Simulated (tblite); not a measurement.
# C2H6Te (SMILES C[Te]C): GFN2-xTB

Wanted: a structure relaxation of C2H6Te. Input form: a Python script.

The calculation is run with tblite 0.8.0.

19 further runs of the same task are left out: 19 set aside as unsound or not needed.

### Step 1. The system as given

C2H6Te: 9 atoms, total charge 0, spin state singlet. SMILES: `C[Te]C`. The shape comes from GFN2-xTB, which is rough for such elements, and wasn't checked as a minimum. The run starts from this shape.

Bond lengths: Te1–C2 2.162 Å, Te1–C6 2.160 Å, C2–H3 1.083 Å, C2–H4 1.082 Å, C2–H5 1.081 Å, C6–H7 1.083 Å, C6–H8 1.082 Å, C6–H9 1.082 Å. Some angles: C2–Te1–C6 92.5°, Te1–C2–H3 110.4°, Te1–C2–H4 110.1°, Te1–C2–H5 108.2°, Te1–C6–H7 110.4°, Te1–C6–H8 109.7°, Te1–C6–H9 108.4°, H3–C2–H4 109.5°, H3–C2–H5 109.2°, H4–C2–H5 109.3°.

### Step 2. A geometry optimisation at GFN2-xTB

The input, input.xyz:

```xyz
9
start geometry
Te     0.005550     0.008920    -1.491420
C      1.559970    -0.016730     0.010540
H      1.485120    -0.911570     0.615620
H      1.479070     0.856440     0.644940
H      2.516550    -0.005850    -0.492760
C     -1.561000     0.018000    -0.004310
H     -1.501390     0.913020     0.602350
H     -1.468990    -0.855330     0.628630
H     -2.514880    -0.006890    -0.513590
```

The input, script.py:

```python
import json
import numpy as np
from tblite.interface import Calculator
from tblite.interface import symbols_to_numbers
from scipy.optimize import minimize

symbols = list(map(str, np.loadtxt("input.xyz", skiprows=2, usecols=0, dtype=str, ndmin=1)))
numbers = np.array(symbols_to_numbers(symbols))
positions = np.loadtxt("input.xyz", skiprows=2, usecols=(1, 2, 3), ndmin=2) / 0.5291772

calculator = Calculator("GFN2-xTB", numbers, positions, charge=0, uhf=0)
calculator.set("verbosity", 0)
calculator.set("accuracy", 0.01)
last, frames, energies, grads = [None], [], [], []

def fun(x):
    calculator.update(x.reshape(-1, 3))
    last[0] = calculator.singlepoint(last[0])
    return float(last[0].get('energy')), last[0].get('gradient').ravel()

def show(x):
    e, g = fun(x)
    frames.append(x.reshape(-1, 3).tolist())
    energies.append(e)
    grads.append(g.reshape(-1, 3).tolist())
    print(f"{len(energies) - 1:4d} {e:16.9f} {np.abs(g).max():12.3e} {np.linalg.norm(g):12.3e}")

print("step      energy/Eh       max grad     grad norm")
show(positions.ravel())
opt = minimize(fun, positions.ravel(), jac=True, method="BFGS", callback=show, options={"gtol": 3e-05, "maxiter": 500})
print("converged:", opt.success, "-", opt.message)
fun(opt.x)
res = last[0]
final = opt.x.reshape(-1, 3)
print("final geometry (angstrom)")
for s, p in zip(symbols, final * 0.529177210903):
    print(f"{s:<2} {p[0]:12.6f} {p[1]:12.6f} {p[2]:12.6f}")
print(f"Total energy: {res.get('energy') * 627.5095:.8f} kcal/mol")
eps = np.atleast_2d(res.get("orbital-energies")) * 27.211386
occ = np.atleast_2d(res.get("orbital-occupations"))
filled = occ.sum(axis=0) if eps.shape[0] == 1 else occ[0]
homo = np.nonzero(filled > 0.5)[0].max()
print(f"HOMO {eps[0, homo]:.4f} eV")
if homo + 1 < eps.shape[1]:
    print(f"LUMO {eps[0, homo + 1]:.4f} eV, gap {eps[0, homo + 1] - eps[0, homo]:.4f} eV")
mu = res.get("dipole") * 2.541746
print(f"Dipole moment: {np.linalg.norm(mu):.4f} D, components " + " ".join(f"{c:.4f}" for c in mu))
q = res.get("charges")
print("Charges:", " ".join(f"{s}{i + 1}={c:+.4f}" for i, (s, c) in enumerate(zip(symbols, q))))
out = {k: np.asarray(res.get(k)).tolist() for k in ("energy", "gradient", "charges", "dipole", "orbital-energies", "orbital-occupations")}
out.update(symbols=symbols, positions=(positions * 0.529177210903).tolist(), final=final.tolist(), frames=frames, step_energies=energies, grads=grads, success=bool(opt.success))
json.dump(out, open("results.json", "w"))
```

Run with:

```
$ python script.py
```

Log:

```text
step      energy/Eh       max grad     grad norm
   0    -10.397618635    3.317e-04    8.450e-04
   1    -10.397619262    3.034e-04    6.737e-04
   2    -10.397620284    2.696e-04    5.715e-04
   3    -10.397621526    3.335e-04    7.688e-04
   4    -10.397622168    2.909e-04    7.288e-04
   5    -10.397622922    2.780e-04    4.409e-04
   6    -10.397623165    1.944e-04    3.072e-04
   7    -10.397623327    1.260e-04    3.004e-04
   8    -10.397623478    1.390e-04    2.936e-04
   9    -10.397623606    9.058e-05    2.110e-04
  10    -10.397623661    6.948e-05    1.231e-04
  11    -10.397623682    3.864e-05    1.008e-04
  12    -10.397623699    4.186e-05    1.040e-04
  13    -10.397623722    4.320e-05    1.124e-04
  14    -10.397623747    5.111e-05    1.203e-04
  15    -10.397623776    5.240e-05    1.369e-04
  16    -10.397623817    6.833e-05    1.675e-04
  17    -10.397623878    8.532e-05    2.011e-04
  18    -10.397623957    9.071e-05    2.126e-04
  19    -10.397624036    7.976e-05    2.081e-04
  20    -10.397624121    9.396e-05    2.329e-04
  21    -10.397624250    1.076e-04    3.141e-04
  22    -10.397624469    1.469e-04    4.258e-04
  23    -10.397624841    1.999e-04    5.362e-04
  24    -10.397625446    2.363e-04    6.047e-04
  25    -10.397626194    2.110e-04    5.324e-04
  26    -10.397626490    1.703e-04    3.867e-04
  27    -10.397626745    1.214e-04    2.796e-04
  28    -10.397626874    1.246e-04    2.743e-04
  29    -10.397627004    9.000e-05    2.394e-04
  30    -10.397627092    6.252e-05    1.537e-04
  31    -10.397627128    5.084e-05    9.510e-05
  32    -10.397627143    4.322e-05    8.785e-05
  33    -10.397627158    3.859e-05    9.102e-05
  34    -10.397627178    4.477e-05    9.001e-05
  35    -10.397627196    3.877e-05    7.335e-05
  36    -10.397627206    2.439e-05    4.977e-05
converged: True - Optimization terminated successfully.
final geometry (angstrom)
Te     0.006457    -0.001813    -1.491314
C      1.560695    -0.010287     0.009837
H      1.478545    -0.895934     0.626955
H      1.482929     0.872592     0.631458
H      2.518385    -0.011410    -0.492238
C     -1.560695     0.010134    -0.003638
H     -1.478967     0.893504     0.616762
H     -1.493416    -0.874845     0.616190
H     -2.513933     0.018068    -0.514012
Total energy: -6524.60984911 kcal/mol
HOMO -9.4888 eV
LUMO -5.3011 eV, gap 4.1877 eV
Dipole moment: 1.1517 D, components -0.0048 0.0012 1.1517
Charges: Te1=+0.0436 C2=-0.1180 H3=+0.0335 H4=+0.0335 H5=+0.0293 C6=-0.1180 H7=+0.0335 H8=+0.0335 H9=+0.0293
```

It took 0.98 s on 1 thread of Intel Xeon at 2.70GHz, shared host.

Steps, from the record of the run:

```csv
step,energy from the first frame kept (eV),largest force (eV/Å)
0,0.0000,0.0195
2,0.0000,0.0190
4,-0.0001,0.0190
6,-0.0001,0.0108
8,-0.0001,0.0083
10,-0.0001,0.0043
12,-0.0001,0.0022
14,-0.0001,0.0030
16,-0.0001,0.0037
18,-0.0001,0.0053
20,-0.0001,0.0066
22,-0.0002,0.0096
24,-0.0002,0.0145
26,-0.0002,0.0102
28,-0.0002,0.0070
30,-0.0002,0.0034
32,-0.0002,0.0027
34,-0.0002,0.0023
36,-0.0002,0.0014
```

After the run. Bond lengths: Te1–C2 2.161 Å, Te1–C6 2.161 Å, C2–H3 1.083 Å, C2–H4 1.083 Å, C2–H5 1.081 Å, C6–H7 1.083 Å, C6–H8 1.083 Å, C6–H9 1.081 Å. Some angles: C2–Te1–C6 92.5°, Te1–C2–H3 110.2°, Te1–C2–H4 110.1°, Te1–C2–H5 108.3°, Te1–C6–H7 110.1°, Te1–C6–H8 110.2°, Te1–C6–H9 108.3°, H3–C2–H4 109.5°, H3–C2–H5 109.3°, H4–C2–H5 109.3°.

### Step 3. Outcome

At GFN2-xTB:

| quantity | value |
| --- | --- |
| total energy at the end | -10.39763 Eh |
| dipole moment | 1.15 D |
| HOMO energy | -9.49 eV |
| LUMO energy | -5.30 eV |
| HOMO–LUMO gap | 4.19 eV |

In words: At the final geometry: Bond lengths: Te1–C2 2.161 Å, Te1–C6 2.161 Å, C2–H3 1.083 Å, C2–H4 1.083 Å, C2–H5 1.081 Å, C6–H7 1.083 Å, C6–H8 1.083 Å, C6–H9 1.081 Å. Some angles: C2–Te1–C6 92.5°, Te1–C2–H3 110.2°, Te1–C2–H4 110.1°, Te1–C2–H5 108.3°, Te1–C6–H7 110.1°, Te1–C6–H8 110.2°, Te1–C6–H9 108.3°, H3–C2–H4 109.5°, H3–C2–H5 109.3°, H4–C2–H5 109.3°. The optimisation took 36 steps and changed the energy by -0.000 eV. Mulliken charges run from -0.12 on C6 to +0.04 on Te1.
